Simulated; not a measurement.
# CH₄GeO: two torsions

How does the energy of CH4GeO, SMILES [CH3][Ge][OH] change over two coordinates at once? A grid of runs gives the map.

Computed with an electronic-structure code. Level: RKS PBE-D4/def2-TZVP.

## Step 1: The system as given

7 atoms, charge 0, spin multiplicity 1.

Atoms are counted from 1 here; the program's logs count them from 0.

Bond lengths: C1–Ge2 2.028 Å, C1–H4 1.113 Å, C1–H5 1.109 Å, C1–H6 1.112 Å, Ge2–O3 1.817 Å, O3–H7 0.978 Å. Angles: Ge2–C1–H4 109.4°, Ge2–C1–H5 112.7°, Ge2–C1–H6 110.7°, H4–C1–H5 107.9°, H4–C1–H6 107.5°, H5–C1–H6 108.4°, C1–Ge2–O3 97.0°, Ge2–O3–H7 112.7°.

As a file:

```csv
atom,x (Å),y (Å),z (Å)
C1,-0.68700,0.42048,-0.30708
Ge2,1.31221,0.39680,-0.64705
O3,1.72702,-0.89065,0.56676
H4,-1.12404,-0.55934,-0.60452
H5,-1.20874,1.21446,-0.87957
H6,-0.90112,0.56884,0.77446
H7,0.94287,-1.21869,1.05131
```

This geometry comes from a loose relaxation at PBE in a small basis, which is not shown.

## Step 2: Relaxing the molecule

Contents of input.yaml:

```yaml
crystal:
  periodic: [false, false, false]
  atoms:
    - { symbol: C, position_ang: [-0.686995, 0.420484, -0.307084] }
    - { symbol: Ge, position_ang: [1.312213, 0.396801, -0.64705] }
    - { symbol: O, position_ang: [1.727024, -0.890654, 0.566761] }
    - { symbol: H, position_ang: [-1.12404, -0.559337, -0.604525] }
    - { symbol: H, position_ang: [-1.208745, 1.214457, -0.879569] }
    - { symbol: H, position_ang: [-0.901124, 0.568837, 0.774455] }
    - { symbol: H, position_ang: [0.942867, -1.218688, 1.051311] }
basis:
  gaussian: { orbitals: def2-TZVP }
hamiltonian:
  xc: pbe
  dispersion: d4
output:
  forces: true
relax:
  f_tol: 0.003
  max_steps: 120
```

The run is started by

```console
$ dft run input.yaml --threads 1 --pin off --max-ram 2560MiB --backend cpu --events-out ev --progress --plain --runs-dir out
```

What it wrote:

```text
Warning: RAYON_NUM_THREADS=1 ignored (pool sized by the plan → 1); use --threads N
The last accepted step is kept in <dir> (removed where the run ends without a failure and the disk answers)
Engine: dft, aarch64-unknown-linux-gnu
Functional definition: PBE
  parameter kappa = 0.804
  parameter beta = 0.06672455060314922
  exchange = pbe_x(kappa = kappa, mu = beta*pi^2/3)
  correlation = pbe_c(beta = beta)
865 factors; their error is unknown
mean field evaluation 1: about -59641.0488 eV, gradient 9.1e1 eV
mean field evaluation 2: about -59543.6408 eV, gradient 2.0e2 eV
mean field evaluation 4: about -59655.9685 eV, gradient 1.9e1 eV
mean field evaluation 8: about -59656.8843 eV, gradient 1.8e-1 eV
mean field evaluation 16: about -59656.8637 eV, gradient 4.0e-3 eV
mean field -59656.86371348 eV, -2192.3493045960 hartree, gradient 6.3e-5 eV, S^2 0.000000; 0 other end points of the search recorded, 0 dependent functions left out
the calculation of the forces begins
reference -59656.86374578 eV, -2192.3493057829 hartree; 25, 25 occupied and 109, 109 virtual orbitals, 865 factors
relax step   1: F+E_penalty+E_count = -59656.97515479 eV  Δ(F+E_penalty+E_count) = +0.000e0 eV  max|allowed force component| = 2.961e-1 eV/Å  Δτ_max = 0.0000 Å  (30 SCF iters, accepted)
these checks for a lower state are left out or cut short: starts, cluster_reference, orbital_swaps, neighbouring_geometries, increment
865 factors; their error is unknown
mean field -59656.86851316 eV, -2192.3494809807 hartree, gradient 9.2e-6 eV, S^2 0.000000; 0 other end points of the search recorded, 0 dependent functions left out
the calculation of the forces begins
reference -59656.86854540 eV, -2192.3494821657 hartree; 25, 25 occupied and 109, 109 virtual orbitals, 865 factors
relax step   2: F+E_penalty+E_count = -59656.97972944 eV  Δ(F+E_penalty+E_count) = -4.575e-3 eV  max|allowed force component| = 1.052e-1 eV/Å  Δτ_max = 0.0256 Å  (33 SCF iters, accepted)
these checks for a lower state are left out or cut short: starts, cluster_reference, orbital_swaps, neighbouring_geometries, increment
865 factors; their error is unknown
mean field evaluation 32: about -59656.8690 eV, gradient 3.8e-3 eV
mean field -59656.86903868 eV, -2192.3495002934 hartree, gradient 9.1e-6 eV, S^2 0.000000; 0 other end points of the search recorded, 0 dependent functions left out
the calculation of the forces begins
reference -59656.86907087 eV, -2192.3495014761 hartree; 25, 25 occupied and 109, 109 virtual orbitals, 865 factors
relax step   3: F+E_penalty+E_count = -59656.98039841 eV  Δ(F+E_penalty+E_count) = -6.690e-4 eV  max|allowed force component| = 2.363e-2 eV/Å  Δτ_max = 0.0181 Å  (33 SCF iters, accepted)
these checks for a lower state are left out or cut short: starts, cluster_reference, orbital_swaps, neighbouring_geometries, increment
865 factors; their error is unknown
mean field -59656.86923163 eV, -2192.3495073842 hartree, gradient 9.1e-6 eV, S^2 0.000000; 0 other end points of the search recorded, 0 dependent functions left out
the calculation of the forces begins
reference -59656.86926382 eV, -2192.3495085670 hartree; 25, 25 occupied and 109, 109 virtual orbitals, 865 factors
relax step   4: F+E_penalty+E_count = -59656.98060976 eV  Δ(F+E_penalty+E_count) = -2.113e-4 eV  max|allowed force component| = 2.927e-2 eV/Å  Δτ_max = 0.0198 Å  (32 SCF iters, accepted)
these checks for a lower state are left out or cut short: starts, cluster_reference, orbital_swaps, neighbouring_geometries, increment
865 factors; their error is unknown
mean field -59656.86932519 eV, -2192.3495108224 hartree, gradient 9.2e-6 eV, S^2 0.000000; 0 other end points of the search recorded, 0 dependent functions left out
the calculation of the forces begins
reference -59656.86935738 eV, -2192.3495120054 hartree; 25, 25 occupied and 109, 109 virtual orbitals, 865 factors
relax step   5: F+E_penalty+E_count = -59656.98069304 eV  Δ(F+E_penalty+E_count) = -8.328e-5 eV  max|allowed force component| = 1.979e-2 eV/Å  Δτ_max = 0.0059 Å  (32 SCF iters, accepted)
these checks for a lower state are left out or cut short: starts, cluster_reference, orbital_swaps, neighbouring_geometries, increment
865 factors; their error is unknown
mean field -59656.86942740 eV, -2192.3495145785 hartree, gradient 9.1e-6 eV, S^2 0.000000; 0 other end points of the search recorded, 0 dependent functions left out
the calculation of the forces begins
reference -59656.86945960 eV, -2192.3495157618 hartree; 25, 25 occupied and 109, 109 virtual orbitals, 865 factors
relax step   6: F+E_penalty+E_count = -59656.98077908 eV  Δ(F+E_penalty+E_count) = -8.604e-5 eV  max|allowed force component| = 2.717e-3 eV/Å  Δτ_max = 0.0100 Å  (33 SCF iters, accepted)
these checks for a lower state are left out or cut short: starts, cluster_reference, orbital_swaps, neighbouring_geometries, increment
865 factors; their error is unknown
mean field -59656.86947112 eV, -2192.3495161852 hartree, gradient 9.1e-6 eV, S^2 0.000000; 0 other end points of the search recorded, 0 dependent functions left out
the calculation of the forces begins
reference -59656.86950333 eV, -2192.3495173688 hartree; 25, 25 occupied and 109, 109 virtual orbitals, 865 factors
relax step   7: F+E_penalty+E_count = -59656.98081598 eV  Δ(F+E_penalty+E_count) = -3.690e-5 eV  max|allowed force component| = 9.727e-3 eV/Å  Δτ_max = 0.0119 Å  (31 SCF iters, accepted)
these checks for a lower state are left out or cut short: starts, cluster_reference, orbital_swaps, neighbouring_geometries, increment
865 factors; their error is unknown
mean field evaluation 64: about -59656.8891 eV, gradient 3.3e-3 eV
mean field -59656.86949183 eV, -2192.3495169463 hartree, gradient 9.1e-6 eV, S^2 0.000000; 0 other end points of the search recorded, 0 dependent functions left out
the calculation of the forces begins
reference -59656.86952405 eV, -2192.3495181302 hartree; 25, 25 occupied and 109, 109 virtual orbitals, 865 factors
relax step   8: F+E_penalty+E_count = -59656.98083340 eV  Δ(F+E_penalty+E_count) = -1.742e-5 eV  max|allowed force component| = 1.708e-2 eV/Å  Δτ_max = 0.0139 Å  (32 SCF iters, accepted)
these checks for a lower state are left out or cut short: starts, cluster_reference, orbital_swaps, neighbouring_geometries, increment
865 factors; their error is unknown
mean field -59656.86950049 eV, -2192.3495172644 hartree, gradient 9.2e-6 eV, S^2 0.000000; 0 other end points of the search recorded, 0 dependent functions left out
the calculation of the forces begins
reference -59656.86953271 eV, -2192.3495184485 hartree; 25, 25 occupied and 109, 109 virtual orbitals, 865 factors
relax step   9: F+E_penalty+E_count = -59656.98084591 eV  Δ(F+E_penalty+E_count) = -1.250e-5 eV  max|allowed force component| = 1.666e-2 eV/Å  Δτ_max = 0.0111 Å  (33 SCF iters, accepted)
these checks for a lower state are left out or cut short: starts, cluster_reference, orbital_swaps, neighbouring_geometries, increment
865 factors; their error is unknown
mean field -59656.86950803 eV, -2192.3495175417 hartree, gradient 9.2e-6 eV, S^2 0.000000; 0 other end points of the search recorded, 0 dependent functions left out
the calculation of the forces begins
reference -59656.86954025 eV, -2192.3495187256 hartree; 25, 25 occupied and 109, 109 virtual orbitals, 865 factors
relax step  10: F+E_penalty+E_count = -59656.98085708 eV  Δ(F+E_penalty+E_count) = -1.118e-5 eV  max|allowed force component| = 6.979e-3 eV/Å  Δτ_max = 0.0020 Å  (34 SCF iters, accepted)
these checks for a lower state are left out or cut short: starts, cluster_reference, orbital_swaps, neighbouring_geometries, increment
865 factors; their error is unknown
mean field -59656.86950670 eV, -2192.3495174929 hartree, gradient 9.2e-6 eV, S^2 0.000000; 0 other end points of the search recorded, 0 dependent functions left out
the calculation of the forces begins
reference -59656.86953892 eV, -2192.3495186768 hartree; 25, 25 occupied and 109, 109 virtual orbitals, 865 factors
relax step  11: F+E_penalty+E_count = -59656.98086105 eV  Δ(F+E_penalty+E_count) = -3.965e-6 eV  max|allowed force component| = 2.884e-3 eV/Å  Δτ_max = 0.0013 Å  (34 SCF iters, accepted)
865 factors; their error is unknown
mean field evaluation 96: about -59656.8695 eV, gradient 9.2e-6 eV
mean field -59656.86950670 eV, -2192.3495174929 hartree, gradient 9.2e-6 eV, S^2 0.000000; 1 other end points of the search recorded, 0 dependent functions left out
the calculation of the forces begins
reference -59656.86953892 eV, -2192.3495186768 hartree; 25, 25 occupied and 109, 109 virtual orbitals, 865 factors
Total energy: -59656.98089327 eV, -2192.3536108735 hartree
Atom 0 at    -0.693508     0.426939    -0.303253 Å, force    -0.002884    -0.001010    -0.000159 eV/Å
Atom 1 at     1.307819     0.432458    -0.606153 Å, force    -0.000316    -0.000423     0.000914 eV/Å
Atom 2 at     1.727649    -0.901090     0.557392 Å, force    -0.001584     0.000389    -0.000321 eV/Å
Atom 3 at    -1.106438    -0.565387    -0.550888 Å, force     0.001227     0.002774     0.000784 eV/Å
Atom 4 at    -1.210074     1.180580    -0.914049 Å, force     0.001651    -0.001883     0.001833 eV/Å
Atom 5 at    -0.912912     0.628014     0.758747 Å, force     0.000872    -0.000202    -0.002651 eV/Å
Atom 6 at     0.948666    -1.269614     1.012503 Å, force     0.001034     0.000356    -0.000399 eV/Å
Dipole moment:    -0.380915     0.044478     0.015833 e Å
```

Wall time 71 s (1 thread of Arm Neoverse N1, shared host); peak memory 0.21 GiB.

The steps of the relaxation:

```csv
step,energy from step 1 (eV),largest force component (eV/Å)
1,0.0000,0.2961
2,-0.0046,0.1052
3,-0.0052,0.0236
4,-0.0055,0.0293
5,-0.0055,0.0198
6,-0.0056,0.0027
7,-0.0057,0.0097
8,-0.0057,0.0171
9,-0.0057,0.0167
10,-0.0057,0.0070
11,-0.0057,0.0029
```

Distances of close pairs at the start and the end, largest changes first:

```csv
bond,before (Å),after (Å),change (Å)
C1–H4,1.113,1.103,-0.010
C1–H5,1.109,1.099,-0.010
C1–H6,1.112,1.103,-0.010
C1–Ge2,2.028,2.024,-0.004
O3–H7,0.978,0.975,-0.004
Ge2–O3,1.817,1.819,+0.002
```

## Step 3: Setting up the map

The axes are (1) dihedral C1–Ge2–O3–H7: 18 values from −180 to 160 °, periodic; (2) dihedral H4–C1–Ge2–O3: 17 values from −149.0 to 31.0 °.

Nothing else is relaxed (all other coordinates rigid). Energies count from the relaxed molecule at the same level. Points are written as (first, second).

Of the runs on the grid, 3 are shown in the steps below; the others differ only in the two coordinates.

## Step 4: The run at (160°, −47.8°)

Contents of input.yaml:

```yaml
crystal:
  periodic: [false, false, false]
  atoms:
    - { symbol: C, position_ang: [-0.693508, 0.426939, -0.303253] }
    - { symbol: Ge, position_ang: [1.307819, 0.432458, -0.606153] }
    - { symbol: O, position_ang: [1.683895, -1.119731, 0.264318] }
    - { symbol: H, position_ang: [-1.106438, -0.565387, -0.550888] }
    - { symbol: H, position_ang: [-1.210074, 1.18058, -0.914049] }
    - { symbol: H, position_ang: [-0.912912, 0.628014, 0.758747] }
    - { symbol: H, position_ang: [2.541125, -1.504293, 0.005436] }
basis:
  gaussian: { orbitals: def2-TZVP }
hamiltonian:
  xc: pbe
  dispersion: d4
output:
  forces: true
```

The run is started by

```console
$ dft run input.yaml --threads 1 --pin off --max-ram 2560MiB --backend cpu --events-out ev --progress --plain --runs-dir out
```

What it wrote (excerpt; [...] marks lines left out):

```text
Warning: RAYON_NUM_THREADS=1 ignored (pool sized by the plan → 1); use --threads N
[...]
[... 1 set-up line as earlier in the session ...]
[...]
865 factors; their error is unknown
[...]
mean field -59656.83525774 eV, -2192.3482588667 hartree, gradient 1.6e-5 eV, S^2 0.000000; 0 other end points of the search recorded, 0 dependent functions left out
[...]
reference -59656.83529123 eV, -2192.3482600975 hartree; 25, 25 occupied and 109, 109 virtual orbitals, 865 factors
Total energy: -59656.94371473 eV, -2192.3522445876 hartree
Atom 0 at    -0.693508     0.426939    -0.303253 Å, force     0.134561    -0.200871     0.132132 eV/Å
Atom 1 at     1.307819     0.432458    -0.606153 Å, force    -0.017838     0.201970    -0.283212 eV/Å
Atom 2 at     1.683895    -1.119731     0.264318 Å, force    -0.318129    -0.367668    -0.072527 eV/Å
Atom 3 at    -1.106438    -0.565387    -0.550888 Å, force     0.071483     0.016643     0.077644 eV/Å
Atom 4 at    -1.210074     1.180580    -0.914049 Å, force     0.126830     0.075718     0.001888 eV/Å
Atom 5 at    -0.912912     0.628014     0.758747 Å, force    -0.020104    -0.027986    -0.006287 eV/Å
Atom 6 at     2.541125    -1.504293     0.005436 Å, force     0.023197     0.302193     0.150362 eV/Å
Dipole moment:     0.098008     0.029314    -0.126276 e Å
```

It took 5.4 s on 1 thread of Arm Neoverse N1, shared host; peak memory 0.13 GiB.

Energy on the map's scale: 0.9 kcal/mol.

## Step 5: Point (140°, 19.8°)

Contents of input.yaml:

```yaml
crystal:
  periodic: [false, false, false]
  atoms:
    - { symbol: C, position_ang: [-0.693508, 0.426939, -0.303253] }
    - { symbol: Ge, position_ang: [1.307819, 0.432458, -0.606153] }
    - { symbol: O, position_ang: [1.384201, -1.008285, -1.713793] }
    - { symbol: H, position_ang: [-1.106438, -0.565387, -0.550888] }
    - { symbol: H, position_ang: [-1.210074, 1.18058, -0.914049] }
    - { symbol: H, position_ang: [-0.912912, 0.628014, 0.758747] }
    - { symbol: H, position_ang: [2.01163, -0.890568, -2.450154] }
basis:
  gaussian: { orbitals: def2-TZVP }
hamiltonian:
  xc: pbe
  dispersion: d4
output:
  forces: true
```

The run is started by

```console
$ dft run input.yaml --threads 1 --pin off --max-ram 2560MiB --backend cpu --events-out ev --progress --plain --runs-dir out
```

What it wrote (excerpt; [...] marks lines left out):

```text
Warning: RAYON_NUM_THREADS=1 ignored (pool sized by the plan → 1); use --threads N
[...]
[... 1 set-up line as earlier in the session ...]
[...]
865 factors; their error is unknown
[...]
mean field -59656.71512261 eV, -2192.3438439822 hartree, gradient 1.5e-5 eV, S^2 0.000000; 0 other end points of the search recorded, 0 dependent functions left out
[...]
reference -59656.71515623 eV, -2192.3438452176 hartree; 25, 25 occupied and 109, 109 virtual orbitals, 865 factors
Total energy: -59656.82361131 eV, -2192.3478308683 hartree
Atom 0 at    -0.693508     0.426939    -0.303253 Å, force     0.158457    -0.668104     0.348619 eV/Å
Atom 1 at     1.307819     0.432458    -0.606153 Å, force    -0.037253     0.464274    -0.020849 eV/Å
Atom 2 at     1.384201    -1.008285    -1.713793 Å, force    -0.496185     0.022789    -0.484608 eV/Å
Atom 3 at    -1.106438    -0.565387    -0.550888 Å, force     0.012113     0.084306    -0.075280 eV/Å
Atom 4 at    -1.210074     1.180580    -0.914049 Å, force     0.112739     0.119733    -0.072156 eV/Å
Atom 5 at    -0.912912     0.628014     0.758747 Å, force    -0.018013     0.133239    -0.068949 eV/Å
Atom 6 at     2.011630    -0.890568    -2.450154 Å, force     0.268144    -0.156236     0.373223 eV/Å
Dipole moment:     0.066847     0.167537    -0.087711 e Å
```

Wall time 5.5 s (1 thread of Arm Neoverse N1, shared host); peak memory 0.14 GiB.

On the map this point reads 3.6 kcal/mol.

## Step 6: Grid point (−180°, −104.0°)

Contents of input.yaml:

```yaml
crystal:
  periodic: [false, false, false]
  atoms:
    - { symbol: C, position_ang: [-0.693508, 0.426939, -0.303253] }
    - { symbol: Ge, position_ang: [1.307819, 0.432458, -0.606153] }
    - { symbol: O, position_ang: [1.812209, 0.332807, 1.138583] }
    - { symbol: H, position_ang: [-1.106438, -0.565387, -0.550888] }
    - { symbol: H, position_ang: [-1.210074, 1.18058, -0.914049] }
    - { symbol: H, position_ang: [-0.912912, 0.628014, 0.758747] }
    - { symbol: H, position_ang: [2.779591, 0.320838, 1.255974] }
basis:
  gaussian: { orbitals: def2-TZVP }
hamiltonian:
  xc: pbe
  dispersion: d4
output:
  forces: true
```

The run is started by

```console
$ dft run input.yaml --threads 1 --pin off --max-ram 2560MiB --backend cpu --events-out ev --progress --plain --runs-dir out
```

What it wrote (excerpt; [...] marks lines left out):

```text
Warning: RAYON_NUM_THREADS=1 ignored (pool sized by the plan → 1); use --threads N
[...]
[... 1 set-up line as earlier in the session ...]
[...]
865 factors; their error is unknown
[...]
mean field -59656.88234230 eV, -2192.3499891925 hartree, gradient 2.7e-5 eV, S^2 0.000000; 0 other end points of the search recorded, 0 dependent functions left out
[...]
reference -59656.88237591 eV, -2192.3499904273 hartree; 25, 25 occupied and 109, 109 virtual orbitals, 865 factors
Total energy: -59656.99062118 eV, -2192.3539683676 hartree
Atom 0 at    -0.693508     0.426939    -0.303253 Å, force     0.203060     0.019466     0.523546 eV/Å
Atom 1 at     1.307819     0.432458    -0.606153 Å, force    -0.024372     0.023234    -0.318157 eV/Å
Atom 2 at     1.812209     0.332807     1.138583 Å, force    -0.205180     0.004403     0.258007 eV/Å
Atom 3 at    -1.106438    -0.565387    -0.550888 Å, force     0.033929     0.026159    -0.084927 eV/Å
Atom 4 at    -1.210074     1.180580    -0.914049 Å, force     0.071467    -0.026726    -0.141503 eV/Å
Atom 5 at    -0.912912     0.628014     0.758747 Å, force     0.020298    -0.041994    -0.062683 eV/Å
Atom 6 at     2.779591     0.320838     1.255974 Å, force    -0.099201    -0.004541    -0.174283 eV/Å
Dipole moment:     0.118365     0.002820    -0.102478 e Å
```

It took 5.4 s on 1 thread of Arm Neoverse N1, shared host; peak memory 0.13 GiB.

That is −0.22 kcal/mol from the zero.

## Step 7: Energy over the grid

306 points were computed. Energies in kcal/mol, from the relaxed molecule at the same level; the table lists every other line.

| dihedral H4–C1–Ge2–O3 (°) ↓, dihedral C1–Ge2–O3–H7 (°) → | −180 | −140 | −100 | −60 | −20 | 20 | 60 | 100 | 140 |
| --- | --- | --- | --- | --- | --- | --- | --- | --- | --- |
| 31.0 | −0.2 | 3.7 | 9.6 | 7.2 | 1.3 | 1.3 | 7.1 | 9.5 | 3.6 |
| 8.5 | −0.2 | 3.6 | 9.7 | 7.4 | 1.5 | 1.4 | 7.3 | 9.7 | 3.7 |
| −14.0 | −0.2 | 3.4 | 9.5 | 7.3 | 1.4 | 1.3 | 7.1 | 9.7 | 3.8 |
| −36.5 | −0.2 | 3.4 | 9.2 | 7.0 | 1.1 | 1.1 | 6.9 | 9.4 | 3.7 |
| −59.0 | −0.2 | 3.5 | 9.2 | 6.7 | 0.9 | 0.9 | 6.7 | 9.2 | 3.5 |
| −81.5 | −0.2 | 3.7 | 9.4 | 6.8 | 1.0 | 1.1 | 7.0 | 9.2 | 3.3 |
| −104.0 | −0.2 | 3.8 | 9.7 | 7.1 | 1.3 | 1.4 | 7.3 | 9.5 | 3.4 |
| −126.5 | −0.2 | 3.7 | 9.7 | 7.3 | 1.4 | 1.5 | 7.4 | 9.7 | 3.6 |
| −149.0 | −0.2 | 3.6 | 9.5 | 7.1 | 1.3 | 1.3 | 7.2 | 9.6 | 3.7 |

The largest force on an atom (eV/Å) at each point:

```csv
"dihedral H4–C1–Ge2–O3 (°) ↓, dihedral C1–Ge2–O3–H7 (°) →",−180,−140,−100,−60,−20,20,60,100,140
31.0,0.49,0.67,0.43,0.70,0.51,0.36,0.67,0.61,0.73
8.5,0.60,0.69,0.44,0.65,0.47,0.35,0.66,0.56,0.76
−14.0,0.57,0.70,0.46,0.66,0.37,0.33,0.64,0.42,0.69
−36.5,0.41,0.69,0.47,0.64,0.36,0.31,0.62,0.42,0.68
−59.0,0.33,0.68,0.44,0.62,0.33,0.33,0.62,0.44,0.68
−81.5,0.40,0.68,0.42,0.62,0.31,0.36,0.64,0.47,0.69
−104.0,0.56,0.69,0.42,0.64,0.33,0.37,0.66,0.46,0.70
−126.5,0.60,0.75,0.55,0.66,0.35,0.46,0.65,0.44,0.69
−149.0,0.49,0.73,0.61,0.67,0.36,0.51,0.70,0.43,0.67
```

On the same grid, dipole moment (D):

```csv
"dihedral H4–C1–Ge2–O3 (°) ↓, dihedral C1–Ge2–O3–H7 (°) →",−180,−140,−100,−60,−20,20,60,100,140
31.0,0.75,0.94,1.38,1.71,1.83,1.84,1.75,1.42,0.96
8.5,0.76,0.95,1.41,1.73,1.84,1.84,1.75,1.43,0.96
−14.0,0.75,0.96,1.42,1.75,1.85,1.84,1.73,1.40,0.95
−36.5,0.74,0.94,1.41,1.75,1.84,1.83,1.72,1.39,0.93
−59.0,0.73,0.93,1.39,1.73,1.83,1.83,1.73,1.39,0.93
−81.5,0.74,0.93,1.39,1.72,1.83,1.84,1.74,1.41,0.94
−104.0,0.75,0.95,1.40,1.73,1.84,1.84,1.75,1.42,0.96
−126.5,0.76,0.96,1.43,1.75,1.84,1.84,1.74,1.41,0.95
−149.0,0.75,0.96,1.42,1.75,1.84,1.83,1.71,1.38,0.94
```

## Step 8: Summary of results

```
                       quantity                                                                     value
                   lowest point                                          (−180°, −104.0°), −0.22 kcal/mol
         highest computed point                              (−80°, 8.5°), 10.0 kcal/mol above the lowest
largest force on an atom (eV/Å)   0.01 at (0°, −59.0°) to 0.77 at (140°, 19.8°); 0.56 at the lowest point
              dipole moment (D)  0.73 at (−180°, −59.0°) to 1.86 at (0°, −2.8°); 0.75 at the lowest point
        time for the whole task                                           30 min on 1 thread, shared host
```

In words: The lowest computed point is at (−180°, −104.0°), −0.22 kcal/mol from the relaxed molecule at the same level. The highest computed point, (−80°, 8.5°), lies 10.0 kcal/mol above the lowest.
